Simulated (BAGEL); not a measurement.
**CH5AlNO (SMILES C[O][Al][NH2]) at UHF/STO-3G (density fitting with qzvpp-jkfit)**

Aim: the vertical doublet–quartet gap of CH5AlNO at UHF/STO-3G (density fitting with qzvpp-jkfit), from 2 runs. 

The results are computed with BAGEL 1.2.2.

3 further runs of the same task are left out: 1 that didn't finish, 2 set aside as unsound or not needed.

## 1. The molecule

CH5AlNO has 9 atoms, charge 0, and is taken as a doublet. As SMILES, `C[O][Al][NH2]`. The coordinates come from a PBE0-D4/def2-TZVP relaxation. This is one conformer, not always the lowest.

Bond lengths: C1–O2 1.393 Å, O2–Al3 1.692 Å, Al3–N4 1.770 Å, C1–H5 1.096 Å, C1–H6 1.097 Å, C1–H7 1.096 Å, N4–H8 1.009 Å, N4–H9 1.006 Å. Some angles: C1–O2–Al3 138.7°, O2–Al3–N4 116.1°, O2–C1–H5 110.2°, O2–C1–H6 112.7°, O2–C1–H7 110.3°, Al3–N4–H8 124.3°, Al3–N4–H9 124.7°, H5–C1–H6 107.8°, H5–C1–H7 107.8°, H6–C1–H7 107.9°.

## 2. A single-point energy at UHF/STO-3G (density fitting with qzvpp-jkfit)

calc.json reads:

```json
{ "bagel" : [

{
  "title" : "molecule",
  "basis" : "sto-3g",
  "df_basis" : "qzvpp-jkfit",
  "angstrom" : true,
  "geometry" : [
    { "atom" : "C", "xyz" : [       0.951800,       1.432000,      -0.768100 ] },
    { "atom" : "O", "xyz" : [       0.148900,       0.385500,      -0.319400 ] },
    { "atom" : "Al", "xyz" : [       0.117600,      -0.743200,       0.940200 ] },
    { "atom" : "N", "xyz" : [      -1.253200,      -1.862800,       0.947100 ] },
    { "atom" : "H", "xyz" : [       1.286800,       1.238600,      -1.793100 ] },
    { "atom" : "H", "xyz" : [       1.843000,       1.579300,      -0.145200 ] },
    { "atom" : "H", "xyz" : [       0.385600,       2.369900,      -0.771600 ] },
    { "atom" : "H", "xyz" : [      -1.991700,      -1.860900,       0.260300 ] },
    { "atom" : "H", "xyz" : [      -1.400400,      -2.584600,       1.632500 ] }
  ]
},

{ "title" : "uhf", "charge" : 0, "nopen" : 1 },

{ "title" : "print", "file" : "orbitals.molden", "orbitals" : true }

]}
```

Launch:

```sh
BAGEL_NUM_THREADS=1 BAGEL calc.json > calc.out
```

Standard output:

```text
* using 1 threads per process

  ===============================================================
  ===============================================================

  *** Geometry ***

  { "atom" : "C", "xyz" : [      1.798641,      2.706088,     -1.451499 ] },
  { "atom" : "O", "xyz" : [      0.281380,      0.728489,     -0.603579 ] },
  { "atom" : "Al", "xyz" : [      0.222232,     -1.404444,      1.776721 ] },
  { "atom" : "N", "xyz" : [     -2.368205,     -3.520182,      1.789760 ] },
  { "atom" : "H", "xyz" : [      2.431700,      2.340615,     -3.388468 ] },
  { "atom" : "H", "xyz" : [      3.482765,      2.984444,     -0.274388 ] },
  { "atom" : "H", "xyz" : [      0.728678,      4.478462,     -1.458113 ] },
  { "atom" : "H", "xyz" : [     -3.763768,     -3.516591,      0.491896 ] },
  { "atom" : "H", "xyz" : [     -2.646372,     -4.884186,      3.084978 ] },

  Number of auxiliary basis functions:      447

  Since a DF basis is specified, we compute 2- and 3-index integrals:
    o Being stored without compression. Storage requirement is 0.003 GB

  Number of basis functions:       29
  Number of electrons      :       39

    * METHOD: MOLECULE                             0.10

  *** Open-shell HF ***

  === Nuclear Repulsion ===
   149.1839999689

      * DIIS with orbital gradients will be used.

  === UHF iteration (sto-3g) ===
      0       -406.79794598          0.03715173           0.02
      1       -406.89773282          0.01149305           0.02
      2       -406.90939713          0.00386348           0.02
      3       -406.91091434          0.00101192           0.02
      4       -406.91139539          0.00024868           0.02
      5       -406.91143819          0.00010386           0.02
      6       -406.91145026          0.00003836           0.02
      7       -406.91145204          0.00001704           0.02
      8       -406.91145238          0.00000406           0.02
      9       -406.91145241          0.00000152           0.02
     10       -406.91145241          0.00000053           0.02
     11       -406.91145241          0.00000015           0.02
     12       -406.91145241          0.00000003           0.02
     13       -406.91145241          0.00000001           0.02
     14       -406.91145241          0.00000001           0.02
    * SCF iteration converged.

    * S^2 (UHF) is 0.7546

    * Permanent dipole moment:
           (   -0.541363,     0.142731,    -0.664286) a.u.

    * METHOD: UHF                                  0.35

    * METHOD: PRINT                                0.00

  ===============================================================
```

Wall time 0.6 s (1 thread of Intel Xeon 6975P-C (Granite Rapids), shared host); peak memory 0.082 GiB.

## 3. The quartet, same level

hf.json reads:

```json
{ "bagel" : [

{
  "title" : "molecule",
  "basis" : "sto-3g",
  "df_basis" : "qzvpp-jkfit",
  "angstrom" : true,
  "geometry" : [
    { "atom" : "C", "xyz" : [       0.951800,       1.432000,      -0.768100 ] },
    { "atom" : "O", "xyz" : [       0.148900,       0.385500,      -0.319400 ] },
    { "atom" : "Al", "xyz" : [       0.117600,      -0.743200,       0.940200 ] },
    { "atom" : "N", "xyz" : [      -1.253200,      -1.862800,       0.947100 ] },
    { "atom" : "H", "xyz" : [       1.286800,       1.238600,      -1.793100 ] },
    { "atom" : "H", "xyz" : [       1.843000,       1.579300,      -0.145200 ] },
    { "atom" : "H", "xyz" : [       0.385600,       2.369900,      -0.771600 ] },
    { "atom" : "H", "xyz" : [      -1.991700,      -1.860900,       0.260300 ] },
    { "atom" : "H", "xyz" : [      -1.400400,      -2.584600,       1.632500 ] }
  ]
},

{ "title" : "uhf", "nopen" : 3 },

{ "title" : "print", "file" : "orbitals.molden", "orbitals" : true }

]}
```

Launch:

```sh
BAGEL_NUM_THREADS=1 BAGEL hf.json > hf.out
```

Standard output:

```text
* using 1 threads per process

  ===============================================================
  ===============================================================

  *** Geometry ***

  { "atom" : "C", "xyz" : [      1.798641,      2.706088,     -1.451499 ] },
  { "atom" : "O", "xyz" : [      0.281380,      0.728489,     -0.603579 ] },
  { "atom" : "Al", "xyz" : [      0.222232,     -1.404444,      1.776721 ] },
  { "atom" : "N", "xyz" : [     -2.368205,     -3.520182,      1.789760 ] },
  { "atom" : "H", "xyz" : [      2.431700,      2.340615,     -3.388468 ] },
  { "atom" : "H", "xyz" : [      3.482765,      2.984444,     -0.274388 ] },
  { "atom" : "H", "xyz" : [      0.728678,      4.478462,     -1.458113 ] },
  { "atom" : "H", "xyz" : [     -3.763768,     -3.516591,      0.491896 ] },
  { "atom" : "H", "xyz" : [     -2.646372,     -4.884186,      3.084978 ] },

  Number of auxiliary basis functions:      447

  Since a DF basis is specified, we compute 2- and 3-index integrals:
    o Being stored without compression. Storage requirement is 0.003 GB

  Number of basis functions:       29
  Number of electrons      :       39

    * METHOD: MOLECULE                             0.10

  *** Open-shell HF ***

  === Nuclear Repulsion ===
   149.1839999689

      * DIIS with orbital gradients will be used.

  === UHF iteration (sto-3g) ===
      0       -406.54199716          0.03408708           0.02
      1       -406.63656306          0.01109470           0.02
      2       -406.65111959          0.00473720           0.02
      3       -406.65363869          0.00166736           0.02
      4       -406.65483390          0.00036677           0.02
      5       -406.65492670          0.00012998           0.02
      6       -406.65493850          0.00003123           0.02
      7       -406.65493980          0.00000955           0.02
      8       -406.65494010          0.00000478           0.02
      9       -406.65494019          0.00000201           0.02
     10       -406.65494020          0.00000037           0.02
     11       -406.65494020          0.00000014           0.02
     12       -406.65494020          0.00000004           0.02
     13       -406.65494020          0.00000003           0.02
     14       -406.65494020          0.00000001           0.02
     15       -406.65494020          0.00000001           0.02
    * SCF iteration converged.

    * S^2 (UHF) is 3.7587

    * Permanent dipole moment:
           (    1.439156,     1.981858,    -0.926429) a.u.

    * METHOD: UHF                                  0.38

    * METHOD: PRINT                                0.00

  ===============================================================
```

Wall time 0.64 s (1 thread of Intel Xeon 6975P-C (Granite Rapids), shared host); peak memory 0.082 GiB.

## 4. What came out

Level: UHF/STO-3G (density fitting with qzvpp-jkfit).

```
                                        quantity          value
                           doublet: total energy  -406.91145 Eh
                          doublet: dipole moment         2.21 D
                                   doublet: ⟨S²⟩          0.755
                           quartet: total energy  -406.65494 Eh
                          quartet: dipole moment         6.66 D
                                   quartet: ⟨S²⟩          3.759
vertical energy of the quartet above the doublet       6.980 eV
```

In words: At this shape the quartet lies 6.98 eV (673 kJ/mol) above the doublet. In a minimal basis such a difference can be off by several eV, whatever the method.
